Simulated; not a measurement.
**B3LYP/def2-SVPD (core potential) run of InCNF2 (SMILES N#[C][In]([F])[F])**

Aim: the energy change on altering one bond length of InCNF2 at B3LYP/def2-SVPD (core potential), from 2 runs. 

The calculation is run with an electronic-structure code.

45 further runs of the same task are left out: 1 that didn't finish, 44 set aside as unsound or not needed. Runs told in other sessions of the task aren't counted.

### 1 Starting point

InCNF2: 5 atoms, total charge 0, spin state singlet. SMILES: `N#[C][In]([F])[F]`. Geometry: relaxed at PBE0-D4/def2-TZVP.

Bond lengths: N1–C2 1.152 Å, C2–In3 2.072 Å, In3–F4 1.919 Å, In3–F5 1.919 Å. Angles: N1–C2–In3 180.0°, C2–In3–F4 123.5°, C2–In3–F5 123.5°, F4–In3–F5 112.9°.

### 2 A single-point energy at B3LYP/def2-SVPD (core potential)

in.yaml reads:

```yaml
crystal:
  periodic: [false, false, false]
  atoms:
    - {symbol: N, position_ang: [1.298000, -1.592200, 1.589600]}
    - {symbol: C, position_ang: [0.724900, -0.890300, 0.878600]}
    - {symbol: In, position_ang: [-0.306000, 0.372300, -0.400300]}
    - {symbol: F, position_ang: [-1.872100, -0.154800, -1.375500]}
    - {symbol: F, position_ang: [0.205100, 2.191400, -0.733700]}
basis:
  gaussian:
    orbitals: def2-SVPD
hamiltonian:
  xc: {name: B3LYP}
accuracy: high
output: {orbitals: {seedname: orbitals}}
```

Launch:

```console
$ dft run in.yaml --threads 1 --pin off --max-ram 3480MiB --events-out events.jsonl --progress --plain --runs-dir runs
```

The log of the run:

```text
Warning: RAYON_NUM_THREADS=1 ignored (pool sized by the plan → 1); use --threads N
Functional definition: B3LYP
  name "B3LYP"
  parameter a0 = 0.2
  parameter ax = 0.72
  parameter ac = 0.81
  exchange = (1 - a0 - ax)*slater_x + ax*b88_x + a0*exact_x
  correlation = (1 - ac)*vwn_rpa_c + ac*lyp_c
2489 factors; integrals over basis functions are off by at most 2.9e-9 eV
mean field evaluation 1: about -13121.5830 eV, gradient 7.0e1 eV
mean field evaluation 2: about -13081.9306 eV, gradient 1.6e2 eV
mean field evaluation 4: about -13130.7163 eV, gradient 1.0e1 eV
mean field evaluation 8: about -13131.0539 eV, gradient 8.3e-1 eV
mean field evaluation 16: about -13131.0556 eV, gradient 6.8e-6 eV
mean field -13131.05561947 eV, -482.5573934662 hartree, gradient 4.3e-8 eV, S^2 0.000000; 0 other end points of the search recorded, 0 dependent functions left out
reference -13131.05566130 eV, -482.5573950038 hartree; 26, 26 occupied and 92, 92 virtual orbitals, 2489 factors
Total energy: -13131.05566130 eV, -482.5573950038 hartree
```

It took 13 s on 1 thread of Arm Neoverse V1, shared host; peak memory 0.46 GiB.

### 3 The distorted shape at the same level

run.yaml reads:

```yaml
crystal:
  periodic: [false, false, false]
  atoms:
    - {symbol: N, position_ang: [1.469914, -1.802751, 1.802881]}
    - {symbol: C, position_ang: [0.724900, -0.890300, 0.878600]}
    - {symbol: In, position_ang: [-0.306000, 0.372300, -0.400300]}
    - {symbol: F, position_ang: [-1.872100, -0.154800, -1.375500]}
    - {symbol: F, position_ang: [0.205100, 2.191400, -0.733700]}
basis:
  gaussian:
    orbitals: def2-SVPD
hamiltonian:
  xc: {name: B3LYP}
accuracy: high
output:
  orbitals: {seedname: orbitals}
```

Launch:

```console
$ dft run run.yaml --threads 1 --pin off --max-ram 3480MiB --events-out events.jsonl --progress --plain --runs-dir runs
```

The log of the run:

```text
Warning: RAYON_NUM_THREADS=1 ignored (pool sized by the plan → 1); use --threads N
[... 7 set-up lines as earlier in the session ...]
2505 factors; integrals over basis functions are off by at most 2.7e-9 eV
mean field evaluation 1: about -13119.3951 eV, gradient 6.5e1 eV
mean field evaluation 2: about -13060.1582 eV, gradient 1.8e2 eV
mean field evaluation 4: about -13126.5903 eV, gradient 1.9e1 eV
mean field evaluation 8: about -13127.4851 eV, gradient 6.5e-1 eV
mean field evaluation 16: about -13127.4860 eV, gradient 3.3e-5 eV
mean field -13127.48603467 eV, -482.4262136443 hartree, gradient 9.1e-8 eV, S^2 0.000000; 0 other end points of the search recorded, 0 dependent functions left out
reference -13127.48607721 eV, -482.4262152077 hartree; 26, 26 occupied and 92, 92 virtual orbitals, 2505 factors
Total energy: -13127.48607721 eV, -482.4262152077 hartree
```

Run time: 13 s. Hardware: 1 thread of Arm Neoverse V1, shared host; peak memory 0.46 GiB.

### 4 Outcome

At B3LYP/def2-SVPD (core potential):

```
                                                         quantity          value
                                        first shape: total energy  -482.55740 Eh
                                         first shape: HOMO energy      -10.62 eV
                                         first shape: LUMO energy       -3.34 eV
                                       first shape: HOMO–LUMO gap        7.28 eV
                                    distorted shape: total energy  -482.42622 Eh
                                     distorted shape: HOMO energy       -9.16 eV
                                     distorted shape: LUMO energy       -4.00 eV
                                   distorted shape: HOMO–LUMO gap        5.16 eV
energy change with the N1–C2 bond stretched from 1.152 to 1.497 Å       3.570 eV
```

With the N1–C2 bond stretched from 1.152 to 1.497 Å the energy rises by 3.57 eV (82 kcal/mol). The first shape isn't relaxed at this level, so the change isn't measured from a minimum.
